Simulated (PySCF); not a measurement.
# C40H18BP: electronic excitations, NMR shifts

What do calculations give for the electronic excitations, NMR shifts of C40H18BP (`C1=CB2c3cccc4c5cccc6c5c5c7c8c(c9cccc%10c%11cccc%12c(c2c(c5c34)c(c%12%11)c7c9%10)=C1)=CC=CP68`)?

Programs: PySCF 2.14.0, with routines of our own; each step states its level. All values are computed. Atoms count from 0.

## 1. The system as given

60 atoms, charge 0, multiplicity 1; geometry from: GFN2-xTB.

## 2. Electronic excitations: TDDFT PW91/LANL2DZ in dichloromethane

What the job is given:

```
{"job": {"kind": "uv", "basis": "LANL2DZ", "grid": 1, "kgrid": 1, "vcut": 0.3, "nstates": 1, "ntriplets": 2, "tda": false, "delta": [], "pop": false, "xc": "PW91", "solvent": "dichloromethane"}, "charge": 0, "multiplicity": 1}
C     -3.559754    -4.446191    -0.583062
C     -4.159449    -3.223709    -0.555091
B     -3.275290    -1.991258    -0.450916
C     -3.764318    -0.541920    -0.323950
C     -5.123813    -0.254960    -0.309989
C     -5.593886     1.038531    -0.182622
C     -4.688577     2.063244    -0.046037
C     -3.307881     1.823792    -0.029286
C     -2.382951     2.920693     0.083251
C     -2.830115     4.218146     0.369798
C     -2.007194     5.311105     0.262629
C     -0.697703     5.120459    -0.142960
C     -0.206681     3.838736    -0.297850
C     -1.009410     2.686385    -0.160946
C     -0.499713     1.330488    -0.219329
C      0.921328     1.077086    -0.112277
C      1.863588     2.108827    -0.055110
C      3.186790     1.919338     0.444864
C      3.672559     0.560920     0.560952
C      5.006290     0.290600     0.853936
C      5.466089    -1.008820     0.928242
C      4.613932    -2.054698     0.654391
C      3.285356    -1.826912     0.290565
C      2.411544    -2.914643    -0.074019
C      2.915204    -4.192951    -0.316529
C      2.074785    -5.229273    -0.656654
C      0.711979    -5.021099    -0.713178
C      0.161552    -3.765488    -0.466181
C     -1.266137    -3.533794    -0.482808
C     -1.760460    -2.199999    -0.406745
C     -0.894002    -1.106461    -0.264234
C     -1.397748     0.251177    -0.218575
C     -2.821965     0.508459    -0.197202
C      0.511244    -1.339061    -0.125673
C      1.024190    -2.674909    -0.204524
C      1.394770    -0.264266     0.035404
C      2.784820    -0.505588     0.285124
C     -2.160729    -4.590012    -0.543257
C      3.934477     2.991734     0.895417
C      3.545264     4.347554     0.853828
C      2.450332     4.798042     0.199269
P      1.506359     3.676659    -0.815599
H     -4.145819    -5.357461    -0.641288
H     -5.241390    -3.201933    -0.600584
H     -5.826608    -1.067138    -0.411912
H     -6.654340     1.245698    -0.192913
H     -5.066681     3.069498     0.027049
H     -3.849044     4.376857     0.680004
H     -2.378017     6.302954     0.472159
H     -0.048778     5.967862    -0.307132
H      5.706401     1.093543     1.016705
H      6.495956    -1.201728     1.188796
H      4.991499    -3.060458     0.734289
H      3.975249    -4.380405    -0.276701
H      2.481718    -6.205646    -0.875022
H      0.077380    -5.850028    -0.979441
H     -1.786765    -5.602619    -0.547445
H      4.864585     2.791875     1.403218
H      4.163492     5.051304     1.397440
H      2.220394     5.852760     0.156193
```

Level: TDDFT PW91/LANL2DZ, vertical, IEF-PCM dichloromethane (non-equilibrium linear response), core orbitals frozen in the response, virtual orbitals cut by energy.

On the command line:

```
> OMP_NUM_THREADS=4 python large_run.py task.json out
```

One launch serves the whole session: the jobs run in the order shown.

What it wrote:

```text
start: PBE on a coarse grid of 53149 points
cycle   1  E = -1563.3702309210  dE =  7.403e+00  |g| = 1.491e+00  |ddm| = 5.837e+01
cycle   2  E = -1555.8710150167  dE =  7.499e+00  |g| = 3.912e+00  |ddm| = 1.240e+02
cycle   3  E = -1563.5286113546  dE = -7.658e+00  |g| = 1.618e+00  |ddm| = 1.152e+02
cycle   4  E = -1564.4783777474  dE = -9.498e-01  |g| = 3.185e-01  |ddm| = 1.265e+01
cycle   5  E = -1564.4600459680  dE =  1.833e-02  |g| = 4.037e-01  |ddm| = 3.926e+00
cycle   6  E = -1564.5141737411  dE = -5.413e-02  |g| = 7.343e-02  |ddm| = 2.686e+00
cycle   7  E = -1564.5154809090  dE = -1.307e-03  |g| = 4.817e-02  |ddm| = 6.963e-01
cycle   8  E = -1564.5162136001  dE = -7.327e-04  |g| = 2.448e-02  |ddm| = 3.416e-01
cycle   9  E = -1564.5164118676  dE = -1.983e-04  |g| = 5.579e-03  |ddm| = 1.487e-01
final grid: 233344 points
cycle  10  E = -1565.7763327711  dE = -1.243e-04  |g| = 2.155e-02  |ddm| = 2.927e+00
cycle  11  E = -1565.7738563614  dE =  2.476e-03  |g| = 7.696e-02  |ddm| = 5.194e-01
cycle  12  E = -1565.7764542170  dE = -2.598e-03  |g| = 1.284e-02  |ddm| = 4.449e-01
cycle  13  E = -1565.7765188520  dE = -6.464e-05  |g| = 3.660e-03  |ddm| = 1.109e-01
cycle  14  E = -1565.7765255994  dE = -6.747e-06  |g| = 1.112e-03  |ddm| = 3.888e-02
cycle  15  E = -1565.7765244559  dE =  1.144e-06  |g| = 4.042e-04  |ddm| = 2.212e-02
cycle  16  E = -1565.7765231242  dE =  1.332e-06  |g| = 9.221e-05  |ddm| = 3.114e-02
converged SCF energy = -1565.7765231242

Static polarisability (au): isotropic 959.054, principal 197.775 1008.346 1671.042

Singlet excitations
state   eV       nm        f      main configurations
  1   1.0635   1165.8   0.10155   H->L 0.81, H-1->L 0.17

Triplet excitations (Tamm-Dancoff, eV): 0.5601 1.2380
```

It took 89 s on 4 threads of Intel Xeon Platinum 8259CL at 2.50GHz, shared host; peak memory 2.7 GiB.

The orbitals next to the gap, with their largest atomic shares:

```
orbital     eV                         atoms
 HOMO−4  -6.09    C34 13 %, C29 12 %, C3 8 %
 HOMO−3  -5.81     C11 12 %, C8 10 %, C4 9 %
 HOMO−2  -5.51     C14 8 %, C21 8 %, C12 7 %
 HOMO−1  -5.10    C26 10 %, C24 8 %, C28 7 %
   HOMO  -4.49    C37 20 %, C1 16 %, B2 10 %
   LUMO  -3.79  C38 18 %, C40 15 %, C16 12 %
 LUMO+1  -2.63  C17 10 %, C21 10 %, C19 10 %
 LUMO+2  -2.23    C31 10 %, C24 7 %, C22 6 %
 LUMO+3  -2.07    C11 13 %, C8 12 %, C4 12 %
```

With each of the 1 states as a Gaussian band of 0.4 eV half-width at 1/e, the curve within the window shown has maxima at 1166 nm (ε 4,100) L/(mol cm). Beyond the last state computed it falls off for lack of states. The curve at chosen wavelengths:

(nm, ε (L/mol/cm)): (909, 2343), (933, 2652), (956, 2929), (980, 3192), (1003, 3416), (1027, 3616), (1051, 3781), (1074, 3906), (1098, 4003), (1121, 4066), (1145, 4102), (1169, 4111), (1192, 4097), (1216, 4062), (1239, 4011), (1263, 3942), (1287, 3861), (1310, 3773), (1334, 3673), (1357, 3572), (1381, 3462), (1405, 3349), (1428, 3238), (1452, 3123), (1475, 3012), (1499, 2898)

Further results of this job:

```
           property  computed
  dipole moment (D)     12.73
polarisability (Å³)    142.12
 HOMO–LUMO gap (eV)      0.70
      −ε(HOMO) (eV)      4.49
```

## 3. Electronic excitations: TDDFT HSE06/6-31G*

Settings changed since step 2:

```diff
@@ -1,2 +1,2 @@
-{"job": {"kind": "uv", "basis": "LANL2DZ", "grid": 1, "kgrid": 1, "vcut": 0.3, "nstates": 1, "ntriplets": 2, "tda": false, "delta": [], "pop": false, "xc": "PW91", "solvent": "dichloromethane"}, "charge": 0, "multiplicity": 1}
+{"job": {"kind": "uv", "basis": "6-31G*", "grid": 1, "kgrid": 0, "vcut": null, "nstates": 5, "ntriplets": 0, "tda": false, "delta": [], "pop": false, "xc": "HSE06", "scf": {"level_shift": 0.3}}, "charge": 0, "multiplicity": 1}
 C     -3.559754    -4.446191    -0.583062
```

Method: TDDFT HSE06/6-31G*, vertical, gas phase, core orbitals frozen in the response.

What it wrote (excerpt; [...] marks lines left out):

```text
final grid: 233344 points
cycle   1  E = -1899.3436704887  dE =  9.952e+00  |g| = 7.936e-01  |ddm| = 1.043e+01
cycle   2  E = -1899.5002647619  dE = -1.566e-01  |g| = 5.741e-01  |ddm| = 2.076e+00
cycle   3  E = -1899.5857883074  dE = -8.552e-02  |g| = 1.410e-01  |ddm| = 8.977e-01
cycle   4  E = -1899.5926213521  dE = -6.833e-03  |g| = 7.006e-02  |ddm| = 4.105e-01
cycle   5  E = -1899.5941659506  dE = -1.545e-03  |g| = 1.753e-02  |ddm| = 1.177e-01
cycle   6  E = -1899.5944524303  dE = -2.865e-04  |g| = 9.235e-03  |ddm| = 4.170e-02
cycle   7  E = -1899.5945946253  dE = -1.422e-04  |g| = 6.723e-03  |ddm| = 2.796e-02
cycle   8  E = -1899.5946729762  dE = -7.835e-05  |g| = 4.933e-03  |ddm| = 2.280e-02
cycle   9  E = -1899.5947209654  dE = -4.799e-05  |g| = 4.142e-03  |ddm| = 1.816e-02
cycle  10  E = -1899.5947472981  dE = -2.633e-05  |g| = 3.671e-03  |ddm| = 1.261e-02
[... 16 cycles left out ...]
cycle  27  E = -1899.5948073137  dE = -3.521e-06  |g| = 5.003e-04  |ddm| = 1.203e-03
cycle  28  E = -1899.5948033647  dE =  3.949e-06  |g| = 3.443e-04  |ddm| = 1.634e-03
cycle  29  E = -1899.5948026245  dE =  7.402e-07  |g| = 2.442e-04  |ddm| = 6.905e-04
cycle  30  E = -1899.5948038754  dE = -1.251e-06  |g| = 1.655e-04  |ddm| = 5.686e-04
cycle  31  E = -1899.5948047323  dE = -8.570e-07  |g| = 1.445e-04  |ddm| = 5.301e-04
cycle  32  E = -1899.5948046972  dE =  3.517e-08  |g| = 1.344e-04  |ddm| = 4.401e-04
cycle  33  E = -1899.5948019098  dE =  2.787e-06  |g| = 1.305e-04  |ddm| = 4.861e-04
cycle  34  E = -1899.5948041881  dE = -2.278e-06  |g| = 1.393e-04  |ddm| = 3.562e-04
cycle  35  E = -1899.5948038434  dE =  3.447e-07  |g| = 1.370e-04  |ddm| = 3.223e-04
cycle  36  E = -1899.5948029112  dE =  9.322e-07  |g| = 9.442e-05  |ddm| = 4.404e-04
level shift removed, Fock matrix diagonalised once more
converged SCF energy = -1899.5948029112

Static polarisability (au): isotropic 597.898, principal 151.171 682.806 959.718

Singlet excitations
state   eV       nm        f      main configurations
  1   1.2201   1016.2   0.10529   H->L 0.83, H-1->L 0.15
  2   1.8209    680.9   0.18390   H-1->L 0.81, H->L 0.13
  3   2.1074    588.3   0.00568   H-2->L 0.72, H->L+1 0.26
  4   2.2215    558.1   0.02860   H->L+1 0.70, H-2->L 0.25
  5   2.4552    505.0   0.03460   H-3->L 0.92
```

Run time: 5.9 min. Hardware: 4 threads of Intel Xeon Platinum 8259CL at 2.50GHz, shared host; peak memory 2.5 GiB.

## 4. NMR shifts: GIAO OPBE/pcSseg-1 in water

Settings changed since step 3:

```diff
@@ -1,2 +1,2 @@
-{"job": {"kind": "uv", "basis": "6-31G*", "grid": 1, "kgrid": 0, "vcut": null, "nstates": 5, "ntriplets": 0, "tda": false, "delta": [], "pop": false, "xc": "HSE06", "scf": {"level_shift": 0.3}}, "charge": 0, "multiplicity": 1}
+{"job": {"kind": "nmr", "basis": "pcSseg-1", "pop": false, "xc": "OPBE", "solvent": "water"}, "charge": 0, "multiplicity": 1}
 C     -3.559754    -4.446191    -0.583062
```

Level: GIAO OPBE/pcSseg-1 NMR shielding, non-relativistic, IEF-PCM water.

What it wrote:

```text
start: PBE on a coarse grid of 53149 points
cycle   1  E = -1898.4320932827  dE =  8.102e+00  |g| = 1.086e+00  |ddm| = 1.532e+01
cycle   2  E = -1897.4565058473  dE =  9.756e-01  |g| = 1.928e+00  |ddm| = 7.135e+00
cycle   3  E = -1898.5846608452  dE = -1.128e+00  |g| = 7.693e-01  |ddm| = 6.202e+00
cycle   4  E = -1898.7879214269  dE = -2.033e-01  |g| = 1.554e-01  |ddm| = 2.401e+00
cycle   5  E = -1898.7887172385  dE = -7.958e-04  |g| = 1.479e-01  |ddm| = 6.008e-01
cycle   6  E = -1898.7942219906  dE = -5.505e-03  |g| = 5.047e-02  |ddm| = 3.259e-01
cycle   7  E = -1898.7949701243  dE = -7.481e-04  |g| = 1.269e-02  |ddm| = 1.113e-01
cycle   8  E = -1898.7950097186  dE = -3.959e-05  |g| = 4.786e-03  |ddm| = 4.057e-02
final grid: 492019 points
cycle   9  E = -1900.4981610723  dE = -5.148e-02  |g| = 6.454e-02  |ddm| = 3.576e+00
cycle  10  E = -1900.4978565757  dE =  3.045e-04  |g| = 6.320e-02  |ddm| = 3.462e-01
cycle  11  E = -1900.4983488423  dE = -4.923e-04  |g| = 4.076e-02  |ddm| = 1.860e-01
cycle  12  E = -1900.4987671215  dE = -4.183e-04  |g| = 2.070e-02  |ddm| = 1.601e-01
cycle  13  E = -1900.4989337809  dE = -1.667e-04  |g| = 6.535e-03  |ddm| = 7.292e-02
cycle  14  E = -1900.4989482746  dE = -1.449e-05  |g| = 2.374e-03  |ddm| = 1.896e-02
cycle  15  E = -1900.4989496706  dE = -1.396e-06  |g| = 7.215e-04  |ddm| = 6.848e-03
cycle  16  E = -1900.4989480672  dE =  1.603e-06  |g| = 3.249e-04  |ddm| = 3.471e-03
cycle  17  E = -1900.4989479025  dE =  1.646e-07  |g| = 1.141e-04  |ddm| = 2.033e-03
cycle  18  E = -1900.4989486230  dE = -7.205e-07  |g| = 5.031e-05  |ddm| = 1.597e-03
converged SCF energy = -1900.4989486230

GIAO shielding tensors (ppm)
atom      isotropic    diamagn.    paramagn.     s11        s22        s33       span
  0 C       48.467     251.906    -203.438    -59.337     40.290    164.448    223.785
  1 C       57.105     266.868    -209.764    -56.308     42.242    185.380    241.688
  2 B       73.789     196.363    -122.574     38.000     50.451    132.918     94.919
  3 C       52.477     251.441    -198.964    -31.796    -13.240    202.468    234.264
  4 C       53.366     246.218    -192.852    -47.769     35.758    172.108    219.877
  5 C       62.150     256.902    -194.752    -39.035     49.252    176.232    215.267
  6 C       65.053     234.750    -169.697    -28.200     45.233    178.126    206.326
  7 C       60.280     246.819    -186.539    -14.420     14.900    180.361    194.780
  8 C       54.085     248.900    -194.815    -16.081      3.025    175.312    191.394
  9 C       65.336     232.090    -166.754    -27.336     46.213    177.133    204.470
 10 C       62.846     257.733    -194.887    -33.026     41.450    180.114    213.140
 11 C       62.437     241.224    -178.786    -36.596     48.859    175.049    211.644
 12 C       61.023     270.313    -209.290    -15.655     15.695    183.030    198.686
 13 C       68.554     242.025    -173.471      0.207     24.198    181.257    181.050
 14 C       63.838     242.016    -178.178    -10.304     27.084    174.733    185.038
 15 C       65.410     244.866    -179.455     -4.916     20.273    180.874    185.790
 16 C       32.152     275.591    -243.439    -63.221     -8.926    168.604    231.825
 17 C       54.098     252.211    -198.113    -21.606     17.376    166.525    188.131
 18 C       62.562     249.145    -186.583    -13.769     24.057    177.399    191.168
 19 C       65.698     236.442    -170.744    -29.068     46.052    180.110    209.177
 20 C       60.299     257.028    -196.729    -40.730     44.310    177.317    218.047
 21 C       63.300     230.852    -167.552    -30.777     42.739    177.938    208.715
 22 C       60.784     248.475    -187.691    -14.228     17.849    178.732    192.960
 23 C       61.650     248.987    -187.337    -14.085     20.054    178.981    193.066
 24 C       66.920     231.089    -164.169    -25.703     49.281    177.181    202.884
 25 C       60.604     257.191    -196.587    -41.491     45.870    177.433    218.924
 26 C       66.472     233.149    -166.677    -25.687     46.899    178.203    203.891
 27 C       59.234     247.560    -188.326    -17.209     16.618    178.294    195.504
 28 C       58.466     250.186    -191.720    -17.273     21.303    171.367    188.640
 29 C       59.627     251.756    -192.129    -33.410      9.374    202.918    236.328
 30 C       54.248     245.180    -190.932    -22.985      8.694    177.035    200.020
 31 C       67.754     242.498    -174.744     -0.300     21.631    181.930    182.229
 32 C       63.260     239.712    -176.452    -12.850     15.736    186.893    199.743
 33 C       72.229     241.936    -169.707      8.201     21.753    186.732    178.531
 34 C       68.331     246.564    -178.234      0.383     16.598    188.011    187.628
 35 C       72.321     241.117    -168.796      4.968     28.322    183.673    178.706
 36 C       67.201     244.478    -177.277      0.890     14.757    185.955    185.065
 37 C       68.657     240.480    -171.822    -15.029     54.997    166.004    181.033
 38 C       55.746     243.230    -187.484    -22.464     22.466    167.237    189.701
 39 C       53.857     251.265    -197.408    -46.308     37.559    170.321    216.629
 40 C       50.081     276.470    -226.388    -67.347     38.963    178.628    245.975
 41 P      323.456     975.475    -652.019    221.712    279.816    468.839    247.126
 42 H       22.780      27.869      -5.088     17.833     23.779     26.730      8.898
 43 H       22.834      32.591      -9.758     18.388     21.646     28.467     10.079
 44 H       21.724      33.329     -11.605     14.322     22.847     28.003     13.681
 45 H       22.863      29.074      -6.211     17.427     24.600     26.562      9.134
 46 H       21.912      37.682     -15.770     13.197     23.446     29.092     15.895
 47 H       21.866      37.528     -15.662     13.587     23.782     28.229     14.641
 48 H       23.014      28.442      -5.428     17.486     25.328     26.227      8.741
 49 H       22.515      33.014     -10.499     15.525     23.163     28.857     13.332
 50 H       22.210      37.402     -15.192     14.806     23.461     28.363     13.556
 51 H       22.872      27.689      -4.818     17.496     24.807     26.312      8.816
 52 H       21.937      38.740     -16.803     14.087     23.380     28.342     14.255
 53 H       22.161      38.676     -16.515     14.279     23.683     28.523     14.245
 54 H       22.888      27.882      -4.994     17.476     24.819     26.370      8.894
 55 H       22.080      38.954     -16.875     14.331     23.637     28.271     13.940
 56 H       22.748      39.260     -16.512     15.085     23.938     29.220     14.134
 57 H       22.517      37.825     -15.308     15.212     23.980     28.361     13.149
 58 H       23.108      26.674      -3.566     18.538     24.389     26.396      7.857
 59 H       22.809      31.015      -8.206     17.626     23.440     27.361      9.735
```

Run time: 1.7 min. Hardware: 4 threads of Intel Xeon Platinum 8259CL at 2.50GHz, shared host; peak memory 2.7 GiB.

The references, computed at this level on geometries of the same kind, shield at (ppm): ¹H TMS 31.64, ¹³C TMS 188.4. Their shielding less the atom's gives the shift. The references are single molecules in the same continuum.

```
atoms                                    environment  σ (ppm)  δ (ppm)
  C16                    substituted aromatic carbon     32.2    156.3
   C0                                      alkene CH     48.5    140.0
  C40                                      alkene CH     50.1    138.3
   C3                    substituted aromatic carbon     52.5    135.9
   C4                                    aromatic CH     53.4    135.1
  C39                                      alkene CH     53.9    134.6
   C8                    ring-fusion aromatic carbon     54.1    134.3
  C17                    substituted aromatic carbon     54.1    134.3
  C30                    ring-fusion aromatic carbon     54.2    134.2
  C38  carbon bonded to 2 C, H, in a 6-membered ring     55.7    132.7
   C1                                      alkene CH     57.1    131.3
  C28                    substituted aromatic carbon     58.5    130.0
  C27                    ring-fusion aromatic carbon     59.2    129.2
  C29                    substituted aromatic carbon     59.6    128.8
   C7                    ring-fusion aromatic carbon     60.3    128.1
  C20                                    aromatic CH     60.3    128.1
  C25                                    aromatic CH     60.6    127.8
  C22                    ring-fusion aromatic carbon     60.8    127.6
  C12                    substituted aromatic carbon     61.0    127.4
  C23                    ring-fusion aromatic carbon     61.7    126.8
   C5                                    aromatic CH     62.1    126.3
  C11                                    aromatic CH     62.4    126.0
  C18                    ring-fusion aromatic carbon     62.6    125.9
  C10                                    aromatic CH     62.8    125.6
  C32                    ring-fusion aromatic carbon     63.3    125.2
  C21                                    aromatic CH     63.3    125.1
  C14                    ring-fusion aromatic carbon     63.8    124.6
   C6                                    aromatic CH     65.1    123.4
   C9                                    aromatic CH     65.3    123.1
  C15                    ring-fusion aromatic carbon     65.4    123.0
  C19                                    aromatic CH     65.7    122.7
  C26                                    aromatic CH     66.5    122.0
  C24                                    aromatic CH     66.9    121.5
  C36                    ring-fusion aromatic carbon     67.2    121.2
  C31                    ring-fusion aromatic carbon     67.8    120.7
  C34                    ring-fusion aromatic carbon     68.3    120.1
  C13                    ring-fusion aromatic carbon     68.6    119.9
  C37  carbon bonded to 2 C, H, in a 6-membered ring     68.7    119.8
  C33                    ring-fusion aromatic carbon     72.2    116.2
  C35                    ring-fusion aromatic carbon     72.3    116.1
```

Ring of atoms C0, C1, B2, C28, C29, C37: NICS(0) -1.2, NICS(1) -5.5, NICS(1)zz -11.6 ppm.

Ring of atoms B2, C3, C29, C30, C31, C32: NICS(0) 3.6, NICS(1) -1.9, NICS(1)zz 1.3 ppm.

Ring of atoms C3, C4, C5, C6, C7, C32: NICS(0) -6.2, NICS(1) -10.1, NICS(1)zz -24.2 ppm.

## 5. Results

| quantity | value |
| --- | --- |
| lowest singlet (PW91/LANL2DZ) | 1.06 eV (1166 nm), f = 0.102 |
| lowest triplet | 0.56 eV |
| ¹³C shifts against TMS (OPBE/pcSseg-1, water) | 156.3, 140.0, 138.3, 135.9, 135.1, 134.6, 134.3, 134.3, 134.2, 132.7, 131.3, 130.0, 129.2, 128.8 ppm and more |
| ¹H shifts against TMS (OPBE/pcSseg-1, water) | 9.92, 9.78, 9.73, 9.71, 9.56, 9.48, 9.43, 9.13, 9.13, 8.90, 8.86, 8.83, 8.81, 8.78 ppm and more |
| shieldings of B, P (OPBE/pcSseg-1, water) | B2 73.8, P41 323.5 ppm |

What this shows: The first singlet state (HOMO→LUMO 0.81, HOMO−1→LUMO 0.17) lies at 1.06 eV and is bright. The lowest triplet lies 0.50 eV below the lowest singlet (triplets in Tamm-Dancoff, singlets in full TDDFT). NICS(1)zz of -24 ppm above the planar ring from C3 marks a diatropic (aromatic) ring current.
